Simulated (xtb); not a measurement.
# GFN1-xTB run of BSi2H5F2 (SMILES F[SiH2]B(F)[SiH3])

Wanted: a geometry optimisation of BSi2H5F2. 

The results are computed with xtb 6.7.1.

2 further runs of the same task are left out: 2 set aside as unsound or not needed.

### 1 The structure to begin with

BSi2H5F2 has 10 atoms, charge 0, and is taken as a singlet. As SMILES, `F[SiH2]B(F)[SiH3]`. All atoms were displaced at random from a relaxed shape. The run starts from this shape.

Bond lengths: F1–Si2 1.734 Å, Si2–B3 1.933 Å, B3–F4 1.370 Å, B3–Si5 1.977 Å, Si2–H6 1.503 Å, Si2–H7 1.355 Å, Si5–H8 1.434 Å, Si5–H9 1.666 Å, Si5–H10 1.441 Å. Some angles: F1–Si2–B3 102.8°, Si2–B3–F4 117.9°, Si2–B3–Si5 127.9°, F4–B3–Si5 113.0°, F1–Si2–H6 101.1°, F1–Si2–H7 103.3°, B3–Si2–H6 115.8°, B3–Si2–H7 119.6°, B3–Si5–H8 110.4°, B3–Si5–H9 113.5°.

### 2 A structure relaxation at GFN1-xTB

.CHRG reads:

```
0
```

.UHF reads:

```
0
```

xtb.inp reads:

```
$opt
   hessian=lindh
$end
```

mol.coord reads:

```
$coord
     -4.665658212656      0.111040307083     -2.932439205672  f
     -1.590884835277      1.219629240833     -2.713249872476  si
     -0.025152254719     -1.175712005697     -0.442063632334  b
      0.461319941544     -3.555897648708     -1.337208000308  f
      1.608497082759     -0.491309895141      2.847023584839  si
     -2.021402240990      3.822934847379     -1.659878736088  h
     -0.830496837251      1.330404986259     -5.154908306322  h
     -0.250993423873      0.176708289914      4.702224413168  h
      3.095749337362     -2.988318407177      4.055749105933  h
      3.669999312113      1.273939969655      2.629912950380  h
$end
```

The run is started by

```sh
xtb mol.coord --input xtb.inp --gfn 1 --opt normal > run.log
```

What it wrote:

```text
* xtb version 6.7.1
[...]
          :  # basis functions                  42          :
[...]
          :  # electrons                        30          :
[...]
          :  Hamiltonian                  GFN1-xTB          :
[...]
          :  net charge                          0          :
          :  unpaired electrons                  0          :
[...]
   *** convergence criteria satisfied after 11 iterations ***
[...]
   *** GEOMETRY OPTIMIZATION CONVERGED AFTER 63 ITERATIONS ***
[...]
   *** convergence criteria satisfied after 3 iterations ***
[...]
         ::                     SUMMARY                     ::
         :::::::::::::::::::::::::::::::::::::::::::::::::::::
         :: total energy             -18.204727670887 Eh    ::
         :: gradient norm              0.000711334802 Eh/a0 ::
         :: HOMO-LUMO gap              2.009731498743 eV    ::
         ::.................................................::
         :: SCC energy               -18.291513559562 Eh    ::
         :: -> electrostatic           0.032425803634 Eh    ::
         :: repulsion energy           0.089751036638 Eh    ::
         :: dispersion energy         -0.002965147964 Eh    ::
         :: halogen bond corr.         0.000000000000 Eh    ::
         :: add. restraining           0.000000000000 Eh    ::
         :: total charge              -0.000000000000 e     ::
         :::::::::::::::::::::::::::::::::::::::::::::::::::::
[...]
        15        2.0000           -0.4073284             -11.0840 (HOMO)
        16                         -0.3334722              -9.0742 (LUMO)
[...]
     #   Z sym  total        # sym  WBO       # sym  WBO       # sym  WBO
 ---------------------------------------------------------------------------
     1   9 f    1.332 --     2 si   1.299
     2  14 si   4.202 --     1 f    1.299     3 b    0.929     7 h    0.926
                             6 h    0.925
     3   5 b    2.933 --     4 f    0.931     2 si   0.929     5 si   0.920
     4   9 f    1.192 --     3 b    0.931     5 si   0.198
     5  14 si   3.978 --     8 h    0.931    10 h    0.929     9 h    0.929
                             3 b    0.920     4 f    0.198
     6   1 h    0.994 --     2 si   0.925
     7   1 h    0.993 --     2 si   0.926
     8   1 h    0.987 --     5 si   0.931
     9   1 h    0.990 --     5 si   0.929
    10   1 h    0.990 --     5 si   0.929
 ---------------------------------------------------------------------------
[...]
          | TOTAL ENERGY              -18.204727670887 Eh   |
          | GRADIENT NORM               0.000711334802 Eh/α |
          | HOMO-LUMO GAP               2.009731498743 eV   |
           -------------------------------------------------
[...]
```

Standard error:

```text
normal termination of xtb
```

It took 1.1 s on 1 thread of Intel Xeon at 2.70GHz, shared host.

Steps, from the record of the run:

```csv
step,energy from the first frame kept (eV)
0,0.0000
3,-0.7603
6,-0.7798
9,-0.7914
12,-0.8032
15,-0.8072
18,-0.8087
21,-0.8117
24,-0.8129
27,-0.8145
30,-0.8161
33,-0.8152
36,-0.8190
39,-0.8202
42,-0.8222
45,-0.8233
48,-0.8249
51,-0.8280
54,-0.8331
57,-0.8352
60,-0.8370
62,-0.8374
```

After the run. Bond lengths: F1–Si2 1.593 Å, Si2–B3 2.015 Å, B3–F4 1.406 Å, B3–Si5 1.996 Å, Si2–H6 1.453 Å, Si2–H7 1.452 Å, Si5–H8 1.460 Å, Si5–H9 1.455 Å, Si5–H10 1.455 Å. Some angles: F1–Si2–B3 107.6°, Si2–B3–F4 112.9°, Si2–B3–Si5 156.6°, F4–B3–Si5 90.5°, F1–Si2–H6 104.8°, F1–Si2–H7 104.9°, B3–Si2–H6 114.2°, B3–Si2–H7 115.4°, B3–Si5–H8 122.1°, B3–Si5–H9 106.5°.

### 3 Outcome

Level: GFN1-xTB.

```
               quantity         value
total energy at the end  -18.20473 Eh
          dipole moment        0.72 D
            HOMO energy     -11.08 eV
            LUMO energy      -9.07 eV
          HOMO–LUMO gap       2.01 eV
      dispersion energy  -7.78 kJ/mol
```

**Reading.** At the final geometry: Bond lengths: F1–Si2 1.593 Å, Si2–B3 2.015 Å, B3–F4 1.406 Å, B3–Si5 1.996 Å, Si2–H6 1.453 Å, Si2–H7 1.452 Å, Si5–H8 1.460 Å, Si5–H9 1.455 Å, Si5–H10 1.455 Å. Some angles: F1–Si2–B3 107.6°, Si2–B3–F4 112.9°, Si2–B3–Si5 156.6°, F4–B3–Si5 90.5°, F1–Si2–H6 104.8°, F1–Si2–H7 104.9°, B3–Si2–H6 114.2°, B3–Si2–H7 115.4°, B3–Si5–H8 122.1°, B3–Si5–H9 106.5°. The optimisation took 63 steps and changed the energy by -0.837 eV. Mulliken charges run from -0.28 on F4 to +0.36 on Si2.
